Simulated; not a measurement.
Program: an electronic-structure code.

input.yaml

```yaml
crystal:
  lattice:
    - [5.916928, 0.0, 0.0]
    - [0.0, 5.3368, 0.0]
    - [0.0, 0.0, 17.764311]
  atoms:
    - { symbol: Si, position: [0.0, 0.0, 0.0562926] }
    - { symbol: Si, position: [0.5, 0.25, 0.0562926] }
    - { symbol: O, position: [-4.258e-05, 0.00622694, 0.15991516] }
    - { symbol: O, position: [0.1948, 0.25, 0.0562926] }
    - { symbol: O, position: [0.50002334, 0.00444453, 0.11833261] }
    - { symbol: O, position: [0.8052, 0.25, 0.0562926] }
    - { symbol: Si, position: [0.49993196, -0.0100607, 0.23329449] }
    - { symbol: Si, position: [-3.927e-05, 0.2621426, 0.22844369] }
    - { symbol: O, position: [0.49981898, -0.09730236, 0.32776837] }
    - { symbol: O, position: [0.68842613, 0.25092604, 0.23330978] }
    - { symbol: O, position: [8.547e-05, -0.00491507, 0.2891736] }
    - { symbol: O, position: [0.31152362, 0.25094855, 0.23329258] }
    - { symbol: Si, position: [0.0, 0.5, 0.0562926] }
    - { symbol: Si, position: [0.5, 0.75, 0.0562926] }
    - { symbol: O, position: [-3.329e-05, 0.49313936, 0.15389941] }
    - { symbol: O, position: [0.1948, 0.75, 0.0562926] }
    - { symbol: O, position: [0.50001785, 0.49776095, 0.11306904] }
    - { symbol: O, position: [0.8052, 0.75, 0.0562926] }
    - { symbol: Si, position: [0.49994479, 0.51003719, 0.24352689] }
    - { symbol: Si, position: [-2.101e-05, 0.73692716, 0.22396983] }
    - { symbol: O, position: [0.49990495, 0.62008814, 0.33353922] }
    - { symbol: O, position: [0.69650159, 0.74565472, 0.21503143] }
    - { symbol: O, position: [2.721e-05, 0.50526127, 0.28660196] }
    - { symbol: O, position: [0.30342026, 0.74565268, 0.21500017] }
    - { symbol: Cl, position: [-0.00033109, -0.00467766, 0.38417033] }
magnetization:
  spin_polarized: true
basis:
  ecutwfc: 420.0
kpoints:
  mp_grid: { grid: [2, 2, 1] }
hamiltonian:
  xc: pbe
  dispersion: d3bj
  pseudopotentials: { kind: paw, paw: { folder: soft_1 } }
scf:
  occupations: { method: gaussian, width: 0.05 }
  lower_state_search: "off"
  max_iter: 51
neb:
  images: 2
  f_tol: 0.05
  max_iterations: 8
  order_check: false
  constraints: [{ sites: [0, 1, 3, 5, 12, 13, 15, 17] }]
  final_atoms:
    - { symbol: Si, position: [0.0, 0.0, 0.05629264] }
    - { symbol: Si, position: [0.50000001, 0.25, 0.05629264] }
    - { symbol: O, position: [-0.00109894, -0.00070731, 0.15391925] }
    - { symbol: O, position: [0.1948, 0.25, 0.05629264] }
    - { symbol: O, position: [0.50057957, -0.00084388, 0.11804048] }
    - { symbol: O, position: [0.80520002, 0.25, 0.05629264] }
    - { symbol: Si, position: [0.49973546, -0.00021396, 0.22808627] }
    - { symbol: Si, position: [-0.0025489, 0.24999388, 0.22849468] }
    - { symbol: O, position: [0.51241589, 0.00704197, 0.33167423] }
    - { symbol: O, position: [0.69081984, 0.24999634, 0.22109927] }
    - { symbol: O, position: [0.00227977, 0.00157337, 0.2863158] }
    - { symbol: O, position: [0.30964212, 0.24999929, 0.2212726] }
    - { symbol: Si, position: [0.0, 0.5, 0.05629264] }
    - { symbol: Si, position: [0.50000001, 0.75, 0.05629264] }
    - { symbol: O, position: [-0.00110283, 0.50070306, 0.15391947] }
    - { symbol: O, position: [0.1948, 0.75, 0.05629264] }
    - { symbol: O, position: [0.50058551, 0.50084198, 0.11804099] }
    - { symbol: O, position: [0.80520002, 0.75, 0.05629264] }
    - { symbol: Si, position: [0.49973711, 0.5002112, 0.22808331] }
    - { symbol: Si, position: [0.00169882, 0.74999322, 0.23025935] }
    - { symbol: O, position: [0.51241868, 0.49297717, 0.3316735] }
    - { symbol: O, position: [0.68936816, 0.74999978, 0.22574687] }
    - { symbol: O, position: [0.00227419, 0.49841483, 0.28631466] }
    - { symbol: O, position: [0.30965355, 0.75000055, 0.22272301] }
    - { symbol: Cl, position: [0.39470724, 0.25001341, 0.36724636] }
  n_images: 5
```

Run as:

```bash
$ dft run input.yaml --threads 2 --pin off --max-ram 5120MiB --backend cpu --events-out ev --progress --plain --runs-dir out
```

**Question.** What does the program answer?

**Answer.** The program refused the input.

```
Error: YAML parse error: error: line 78 column 3: unknown field `n_images`, expected one of images, spring, climbing, order_check, relax_end_points, f_tol, exx_force_gate, max_iterations, max_displacement, density_extrapolation, optimiser, initial_path, freeze_fraction, magnetization_jump, magnetization_bend, levels_near_fermi, parallel_images, constraints, final_atoms
  --> <input>:78:3
   |
76 |     - { symbol: O, position: [0.30965355, 0.75000055, 0.22272301] }
77 |     - { symbol: Cl, position: [0.39470724, 0.25001341, 0.36724636] …
78 |   n_images: 5
   |   ^ unknown field `n_images`, expected one of images, spring, climbing, order_check, relax_end_points, f_tol, exx_force_gate, max_iterations, max_displacement, density_extrapolation, optimiser, initial_path, freeze_fraction, magnetization_jump, magnetization_bend, levels_near_fermi, parallel_images, constraints, final_atoms
79 | checkpoint: { write: ck, compress: false, write_wavefunctions: fals…
```

The PBE-D3(BJ) path search behind this (25 atoms in its input) lasted 0.02 s of wall time on 2 threads of Arm Neoverse V2. The host was shared, and the program was a development build.
